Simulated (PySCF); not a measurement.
# CH5NO2Si2: core binding energies at several levels of theory, part 2 of 4

PySCF 2.14.0. Atoms count from 0. Earlier steps stand in the parts before.

### 4 Core-electron binding energies: PBE0, X2C

What the job is given:

```
{"job": {"kind": "xps", "xc": "PBE0"}, "charge": 0, "multiplicity": 1}
N     -2.890842    -0.559421    -1.188173
C     -2.234152    -0.217179    -0.294106
Si    -1.023606     0.312569     1.024334
Si     1.024351    -0.048365    -0.059220
O      0.949587     0.675160    -1.551191
O      2.181835     0.713120     0.841614
H     -1.299311     1.749661     1.305646
H     -1.298244    -0.522857     2.227883
H      1.291476    -1.514278    -0.201001
H      0.350939     0.301557    -2.206608
H      3.079788     0.722143     0.494452
```

With the program's defaults for keys left out, this is: delta-SCF UKS PBE0, pcX-2 on the ionised atom, pcseg-1 elsewhere, spin-free X2C.

What it wrote:

```text
ground state, core basis on atom 0 (N), 148 functions
  cycle   1  E = -825.89157702  |g| = 9.22e-01
  cycle   2  E = -825.53532933  |g| = 1.60e+00
  cycle   3  E = -826.04739328  |g| = 2.40e-01
  cycle   4  E = -826.05717178  |g| = 1.12e-01
  cycle   5  E = -826.05979079  |g| = 1.39e-02
  cycle   6  E = -826.05983087  |g| = 5.42e-03
  cycle   7  E = -826.05983712  |g| = 1.73e-03
  cycle   8  E = -826.05983508  |g| = 3.15e-04
  E(ground) = -826.05990150 Eh
hole in N 1s of atom 0
  cycle   1  E = -810.48392375  |g| = 1.85e+00
  cycle   2  E = -806.63549893  |g| = 2.78e+00
  cycle   3  E = -810.58210892  |g| = 1.05e+00
  cycle   4  E = -811.05752825  |g| = 5.60e-01
  cycle   5  E = -811.16058977  |g| = 2.54e-01
  cycle   6  E = -811.18403290  |g| = 4.71e-02
  cycle   7  E = -811.18539969  |g| = 2.46e-02
  cycle   8  E = -811.18567037  |g| = 6.45e-03
  cycle   9  E = -811.18572167  |g| = 3.34e-03
  cycle  10  E = -811.18574510  |g| = 2.11e-03
  cycle  11  E = -811.18575249  |g| = 1.46e-03
  cycle  12  E = -811.18575449  |g| = 3.45e-04
  E(ion) = -811.18581820 Eh   <S^2> = 0.7887   hole on atom = 1.000   binding energy = 404.744 eV
ground state, core basis on atom 1 (C), 148 functions
  cycle   1  E = -826.05193231  |g| = 6.93e-02
  cycle   2  E = -826.05026986  |g| = 9.57e-02
  cycle   3  E = -826.05196302  |g| = 3.73e-02
  cycle   4  E = -826.05226674  |g| = 1.10e-03
  cycle   5  E = -826.05226660  |g| = 2.96e-04
  E(ground) = -826.05226430 Eh
hole in C 1s of atom 1
  cycle   1  E = -814.79827118  |g| = 1.51e+00
  cycle   2  E = -809.92569887  |g| = 2.76e+00
  cycle   3  E = -814.64967139  |g| = 1.15e+00
  cycle   4  E = -815.18399730  |g| = 5.99e-01
  cycle   5  E = -815.30883713  |g| = 2.77e-01
  cycle   6  E = -815.33727055  |g| = 9.71e-02
  cycle   7  E = -815.34204517  |g| = 1.90e-02
  cycle   8  E = -815.34230092  |g| = 6.90e-03
  cycle   9  E = -815.34240792  |g| = 4.32e-03
  cycle  10  E = -815.34247596  |g| = 3.58e-03
  cycle  11  E = -815.34250112  |g| = 1.46e-03
  cycle  12  E = -815.34250755  |g| = 4.04e-04
  E(ion) = -815.34252532 Eh   <S^2> = 0.7990   hole on atom = 1.000   binding energy = 291.427 eV
ground state, core basis on atom 2 (Si), 159 functions
  cycle   1  E = -826.11200285  |g| = 2.08e-01
  cycle   2  E = -826.11204205  |g| = 2.64e-02
  cycle   3  E = -826.11192158  |g| = 3.26e-02
  cycle   4  E = -826.11209221  |g| = 1.46e-02
  cycle   5  E = -826.11213902  |g| = 1.02e-03
  cycle   6  E = -826.11213880  |g| = 2.38e-04
  E(ground) = -826.11222596 Eh
hole in Si 1s of atom 2
  cycle   1  E = -757.22182524  |g| = 4.38e+00
  cycle   2  E = -757.51081525  |g| = 1.96e+00
  cycle   3  E = -757.75707553  |g| = 1.06e+00
  cycle   4  E = -758.14354664  |g| = 5.99e-01
  cycle   5  E = -758.29482321  |g| = 1.40e-01
  cycle   6  E = -758.30360564  |g| = 4.71e-02
  cycle   7  E = -758.30441252  |g| = 1.39e-02
  cycle   8  E = -758.30449693  |g| = 3.01e-03
  cycle   9  E = -758.30450042  |g| = 7.36e-04
  cycle  10  E = -758.30450044  |g| = 3.82e-04
  E(ion) = -758.30460309 Eh   <S^2> = 0.7519   hole on atom = 1.000   binding energy = 1845.139 eV
hole in Si 2p of atom 2
  cycle   1  E = -821.83073779  |g| = 1.22e+00
  cycle   2  E = -821.75613720  |g| = 1.04e+00
  cycle   3  E = -821.99775653  |g| = 6.02e-01
  cycle   4  E = -822.15387297  |g| = 1.35e-01
  cycle   5  E = -822.16056453  |g| = 5.42e-02
  cycle   6  E = -822.16185259  |g| = 1.89e-02
  cycle   7  E = -822.16199604  |g| = 3.65e-03
  cycle   8  E = -822.16200237  |g| = 8.03e-04
  cycle   9  E = -822.16200352  |g| = 5.18e-04
  cycle  10  E = -822.16200403  |g| = 2.35e-04
  E(ion) = -822.16210694 Eh   <S^2> = 0.7526   hole on atom = 1.002   binding energy = 107.488 eV
  2p3/2 = 107.238 eV   2p1/2 = 107.855 eV
ground state, core basis on atom 3 (Si), 159 functions
  cycle   1  E = -826.12770663  |g| = 2.12e-01
  cycle   2  E = -826.12787178  |g| = 3.83e-02
  cycle   3  E = -826.12793721  |g| = 2.79e-02
  cycle   4  E = -826.12805541  |g| = 1.18e-02
  cycle   5  E = -826.12808475  |g| = 1.94e-03
  cycle   6  E = -826.12808480  |g| = 4.68e-04
  E(ground) = -826.12826226 Eh
hole in Si 1s of atom 3
  cycle   1  E = -757.21721798  |g| = 4.38e+00
  cycle   2  E = -757.57648991  |g| = 1.95e+00
  cycle   3  E = -758.03096420  |g| = 7.53e-01
  cycle   4  E = -758.22809724  |g| = 3.87e-01
  cycle   5  E = -758.27535491  |g| = 1.80e-01
  cycle   6  E = -758.28922654  |g| = 5.42e-02
  cycle   7  E = -758.29044672  |g| = 6.32e-03
  cycle   8  E = -758.29046486  |g| = 1.09e-03
  cycle   9  E = -758.29046490  |g| = 2.99e-04
  E(ion) = -758.29059313 Eh   <S^2> = 0.7518   hole on atom = 1.000   binding energy = 1845.957 eV
hole in Si 2p of atom 3
  cycle   1  E = -821.83423585  |g| = 1.23e+00
  cycle   2  E = -821.82901972  |g| = 1.00e+00
  cycle   3  E = -822.11925929  |g| = 3.14e-01
  cycle   4  E = -822.15277927  |g| = 1.42e-01
  cycle   5  E = -822.15905561  |g| = 7.27e-02
  cycle   6  E = -822.16121510  |g| = 2.21e-02
  cycle   7  E = -822.16143185  |g| = 1.30e-03
  cycle   8  E = -822.16143177  |g| = 6.19e-04
  cycle   9  E = -822.16143267  |g| = 1.82e-04
  E(ion) = -822.16157728 Eh   <S^2> = 0.7528   hole on atom = 1.003   binding energy = 107.939 eV
  2p3/2 = 107.759 eV   2p1/2 = 108.376 eV
ground state, core basis on atom 4 (O), 148 functions
  cycle   1  E = -826.07882684  |g| = 9.19e-02
  cycle   2  E = -826.07868891  |g| = 4.06e-02
  cycle   3  E = -826.07865253  |g| = 4.36e-02
  cycle   4  E = -826.07898121  |g| = 3.66e-03
  cycle   5  E = -826.07898477  |g| = 1.85e-03
  cycle   6  E = -826.07898712  |g| = 1.72e-04
  E(ground) = -826.07906594 Eh
hole in O 1s of atom 4
  cycle   1  E = -805.48726173  |g| = 2.23e+00
  cycle   2  E = -805.33505696  |g| = 1.99e+00
  cycle   3  E = -806.27531242  |g| = 2.93e-01
  cycle   4  E = -806.28598974  |g| = 1.95e-01
  cycle   5  E = -806.30023217  |g| = 4.47e-02
  cycle   6  E = -806.30076251  |g| = 2.88e-02
  cycle   7  E = -806.30111311  |g| = 2.84e-03
  cycle   8  E = -806.30111737  |g| = 7.79e-04
  cycle   9  E = -806.30111802  |g| = 2.71e-04
  E(ion) = -806.30125824 Eh   <S^2> = 0.7578   hole on atom = 1.000   binding energy = 538.182 eV
```

Wall time 59 s (1 thread of Arm Neoverse V1, shared host); peak memory 0.6 GiB.

The holes in one table. −ε is the ground-state orbital energy:

```csv
hole,stands for,environment,ΔSCF (eV; 2p as the shell's mean),−ε (eV),⟨S²⟩
N1s on N0,N0,nitrile nitrogen,404.74,392.0,0.789
C1s on C1,C1,nitrile carbon,291.43,279.2,0.799
Si1s on Si2,Si2,"silicon bonded to C, Si, 2 H",1845.14,1807.6,0.752
Si2p on Si2,Si2,"silicon bonded to C, Si, 2 H",107.44,100.5,0.753
Si1s on Si3,Si3,"silicon bonded to 2 O, Si, H",1845.96,1808.1,0.752
Si2p on Si3,Si3,"silicon bonded to 2 O, Si, H",107.96,100.9,0.753
O1s on O4,"O4, O5","oxygen bonded to Si, H",538.18,523.5,0.758
```

Each hole run stands for the others of its class of like atoms.

With the spin-orbit splitting: Si2 2p3/2 107.24, 2p1/2 107.86 eV; Si3 2p3/2 107.76, 2p1/2 108.38 eV. The table gives each 2p level as the mean over the whole 2p shell (two parts 2p3/2, one part 2p1/2), which differs a little from the single hole in the log.

### 5 Core holes by ΔSCF: PBE, X2C

Settings changed since step 4:

```diff
@@ -1,2 +1,2 @@
-{"job": {"kind": "xps", "xc": "PBE0"}, "charge": 0, "multiplicity": 1}
+{"job": {"kind": "xps", "xc": "PBE"}, "charge": 0, "multiplicity": 1}
 N     -2.890842    -0.559421    -1.188173
```

Method: delta-SCF UKS PBE, pcX-2 on the ionised atom, pcseg-1 elsewhere, spin-free X2C.

What it wrote:

```text
ground state, core basis on atom 0 (N), 148 functions
  cycle   1  E = -825.79429091  |g| = 1.06e+00
  cycle   2  E = -824.61977338  |g| = 2.56e+00
  cycle   3  E = -825.97889913  |g| = 3.87e-01
  cycle   4  E = -825.99187884  |g| = 3.20e-01
  cycle   5  E = -826.01351794  |g| = 6.09e-02
  cycle   6  E = -826.01428602  |g| = 2.54e-02
  cycle   7  E = -826.01440879  |g| = 6.80e-03
  cycle   8  E = -826.01441743  |g| = 1.63e-03
  cycle   9  E = -826.01441897  |g| = 3.07e-04
  E(ground) = -826.01449539 Eh
hole in N 1s of atom 0
  cycle   1  E = -810.45551005  |g| = 1.86e+00
  cycle   2  E = -805.12271167  |g| = 3.06e+00
  cycle   3  E = -809.99738601  |g| = 1.44e+00
  cycle   4  E = -810.86036328  |g| = 8.52e-01
  cycle   5  E = -811.05833186  |g| = 4.85e-01
  cycle   6  E = -811.13614948  |g| = 1.65e-01
  cycle   7  E = -811.15690683  |g| = 6.28e-02
  cycle   8  E = -811.15868166  |g| = 2.89e-02
  cycle   9  E = -811.15906858  |g| = 1.07e-02
  cycle  10  E = -811.15912540  |g| = 4.16e-03
  cycle  11  E = -811.15913516  |g| = 7.56e-04
  cycle  12  E = -811.15913566  |g| = 4.23e-04
  E(ion) = -811.15921597 Eh   <S^2> = 0.7755   hole on atom = 1.000   binding energy = 404.233 eV
ground state, core basis on atom 1 (C), 148 functions
  cycle   1  E = -826.00615927  |g| = 8.58e-02
  cycle   2  E = -826.00014838  |g| = 1.72e-01
  cycle   3  E = -826.00579429  |g| = 6.22e-02
  cycle   4  E = -826.00665253  |g| = 6.51e-03
  cycle   5  E = -826.00666487  |g| = 8.32e-04
  cycle   6  E = -826.00666447  |g| = 5.61e-04
  cycle   7  E = -826.00666425  |g| = 6.18e-05
  E(ground) = -826.00665036 Eh
hole in C 1s of atom 1
  cycle   1  E = -814.76854114  |g| = 1.52e+00
  cycle   2  E = -808.25693871  |g| = 3.02e+00
  cycle   3  E = -810.58360600  |g| = 2.07e+00
  cycle   4  E = -814.84584927  |g| = 1.06e+00
  cycle   5  E = -815.26753277  |g| = 3.57e-01
  cycle   6  E = -815.11491356  |g| = 4.99e-01
  cycle   7  E = -815.29878667  |g| = 1.58e-01
  cycle   8  E = -815.31499459  |g| = 7.40e-02
  cycle   9  E = -815.31713198  |g| = 2.69e-02
  cycle  10  E = -815.31750814  |g| = 8.21e-03
  cycle  11  E = -815.31754257  |g| = 2.36e-03
  cycle  12  E = -815.31754560  |g| = 6.91e-04
  cycle  13  E = -815.31754477  |g| = 3.62e-04
  E(ion) = -815.31757017 Eh   <S^2> = 0.7758   hole on atom = 1.000   binding energy = 290.865 eV
ground state, core basis on atom 2 (Si), 159 functions
  cycle   1  E = -826.06699444  |g| = 2.66e-01
  cycle   2  E = -826.06697147  |g| = 4.18e-02
  cycle   3  E = -826.06633696  |g| = 6.43e-02
  cycle   4  E = -826.06683519  |g| = 3.96e-02
  cycle   5  E = -826.06717955  |g| = 3.70e-03
  cycle   6  E = -826.06718402  |g| = 1.05e-03
  cycle   7  E = -826.06718436  |g| = 2.11e-04
  E(ground) = -826.06729590 Eh
hole in Si 1s of atom 2
  cycle   1  E = -757.21255634  |g| = 4.42e+00
  cycle   2  E = -755.86364284  |g| = 2.85e+00
  cycle   3  E = -755.74016994  |g| = 2.12e+00
  cycle   4  E = -757.95991361  |g| = 8.65e-01
  cycle   5  E = -758.12738374  |g| = 6.02e-01
  cycle   6  E = -758.28505687  |g| = 2.21e-01
  cycle   7  E = -758.30363548  |g| = 5.43e-02
  cycle   8  E = -758.30474290  |g| = 2.18e-02
  cycle   9  E = -758.30498057  |g| = 6.02e-03
  cycle  10  E = -758.30499253  |g| = 1.81e-03
  cycle  11  E = -758.30499396  |g| = 4.91e-04
  E(ion) = -758.30513208 Eh   <S^2> = 0.7515   hole on atom = 1.000   binding energy = 1843.902 eV
hole in Si 2p of atom 2
  cycle   1  E = -821.79736650  |g| = 1.23e+00
  cycle   2  E = -820.75261579  |g| = 1.77e+00
  cycle   3  E = -821.53083561  |g| = 1.13e+00
  cycle   4  E = -822.08105471  |g| = 3.36e-01
  cycle   5  E = -822.10861663  |g| = 2.24e-01
  cycle   6  E = -822.12851532  |g| = 8.77e-02
  cycle   7  E = -822.13197107  |g| = 2.14e-02
  cycle   8  E = -822.13218380  |g| = 6.76e-03
  cycle   9  E = -822.13219933  |g| = 3.63e-03
  cycle  10  E = -822.13220473  |g| = 5.80e-04
  cycle  11  E = -822.13220481  |g| = 1.38e-04
  E(ion) = -822.13234475 Eh   <S^2> = 0.7517   hole on atom = 1.002   binding energy = 107.075 eV
  2p3/2 = 106.817 eV   2p1/2 = 107.443 eV
ground state, core basis on atom 3 (Si), 159 functions
  cycle   1  E = -826.08163652  |g| = 2.71e-01
  cycle   2  E = -826.08155841  |g| = 6.38e-02
  cycle   3  E = -826.08130747  |g| = 6.49e-02
  cycle   4  E = -826.08188660  |g| = 3.78e-02
  cycle   5  E = -826.08218504  |g| = 8.33e-03
  cycle   6  E = -826.08220094  |g| = 2.05e-03
  cycle   7  E = -826.08220054  |g| = 2.22e-04
  E(ground) = -826.08241796 Eh
hole in Si 1s of atom 3
  cycle   1  E = -757.20757656  |g| = 4.42e+00
  cycle   2  E = -754.22661211  |g| = 3.13e+00
  cycle   3  E = -747.99510020  |g| = 3.19e+00
  cycle   4  E = -757.52781807  |g| = 1.25e+00
  cycle   5  E = -757.75357848  |g| = 1.10e+00
  cycle   6  E = -758.17265122  |g| = 5.10e-01
  cycle   7  E = -758.28196828  |g| = 1.37e-01
  cycle   8  E = -758.28961411  |g| = 5.94e-02
  cycle   9  E = -758.29109494  |g| = 1.49e-02
  cycle  10  E = -758.29118142  |g| = 9.12e-03
  cycle  11  E = -758.29121212  |g| = 2.64e-03
  cycle  12  E = -758.29121519  |g| = 5.44e-04
  cycle  13  E = -758.29121598  |g| = 1.46e-04
  E(ion) = -758.29137071 Eh   <S^2> = 0.7514   hole on atom = 1.000   binding energy = 1844.688 eV
hole in Si 2p of atom 3
  cycle   1  E = -821.80033554  |g| = 1.24e+00
  cycle   2  E = -821.01670907  |g| = 1.64e+00
  cycle   3  E = -821.87500166  |g| = 7.29e-01
  cycle   4  E = -822.01440991  |g| = 5.04e-01
  cycle   5  E = -822.11414512  |g| = 1.91e-01
  cycle   6  E = -822.12902282  |g| = 7.97e-02
  cycle   7  E = -822.13169964  |g| = 1.11e-02
  cycle   8  E = -822.13175059  |g| = 4.17e-03
  cycle   9  E = -822.13176000  |g| = 9.43e-04
  cycle  10  E = -822.13176038  |g| = 5.26e-04
  cycle  11  E = -822.13176059  |g| = 1.24e-04
  E(ion) = -822.13193458 Eh   <S^2> = 0.7518   hole on atom = 1.002   binding energy = 107.498 eV
  2p3/2 = 107.319 eV   2p1/2 = 107.945 eV
ground state, core basis on atom 4 (O), 148 functions
  cycle   1  E = -826.03288512  |g| = 1.16e-01
  cycle   2  E = -826.03217645  |g| = 7.12e-02
  cycle   3  E = -826.03167947  |g| = 8.92e-02
  cycle   4  E = -826.03307814  |g| = 1.81e-02
  cycle   5  E = -826.03314790  |g| = 6.30e-03
  cycle   6  E = -826.03315747  |g| = 6.34e-04
  cycle   7  E = -826.03315695  |g| = 1.70e-04
  E(ground) = -826.03323090 Eh
hole in O 1s of atom 4
  cycle   1  E = -805.44987690  |g| = 2.25e+00
  cycle   2  E = -802.50351653  |g| = 2.85e+00
  cycle   3  E = -805.39493632  |g| = 1.30e+00
  cycle   4  E = -805.82272674  |g| = 9.59e-01
  cycle   5  E = -806.15826193  |g| = 4.60e-01
  cycle   6  E = -806.25661607  |g| = 1.43e-01
  cycle   7  E = -806.26525791  |g| = 5.73e-02
  cycle   8  E = -806.26654776  |g| = 1.62e-02
  cycle   9  E = -806.26667128  |g| = 3.28e-03
  cycle  10  E = -806.26667936  |g| = 8.69e-04
  cycle  11  E = -806.26667927  |g| = 2.38e-04
  E(ion) = -806.26684897 Eh   <S^2> = 0.7563   hole on atom = 1.000   binding energy = 537.871 eV
```

It took 29 s on 1 thread of Arm Neoverse V1, shared host; peak memory 0.54 GiB.

The holes in one table. −ε is the ground-state orbital energy:

```csv
hole,stands for,environment,ΔSCF (eV; 2p as the shell's mean),−ε (eV),⟨S²⟩
N1s on N0,N0,nitrile nitrogen,404.23,380.9,0.776
C1s on C1,C1,nitrile carbon,290.86,269.9,0.776
Si1s on Si2,Si2,"silicon bonded to C, Si, 2 H",1843.90,1784.3,0.751
Si2p on Si2,Si2,"silicon bonded to C, Si, 2 H",107.03,94.9,0.752
Si1s on Si3,Si3,"silicon bonded to 2 O, Si, H",1844.69,1784.9,0.751
Si2p on Si3,Si3,"silicon bonded to 2 O, Si, H",107.53,95.3,0.752
O1s on O4,"O4, O5","oxygen bonded to Si, H",537.87,511.1,0.756
```

Each hole run stands for the others of its class of like atoms.

With the spin-orbit splitting: Si2 2p3/2 106.82, 2p1/2 107.44 eV; Si3 2p3/2 107.32, 2p1/2 107.94 eV. The table gives each 2p level as the mean over the whole 2p shell (two parts 2p3/2, one part 2p1/2), which differs a little from the single hole in the log.

(Part 2 of 4 ends here.)
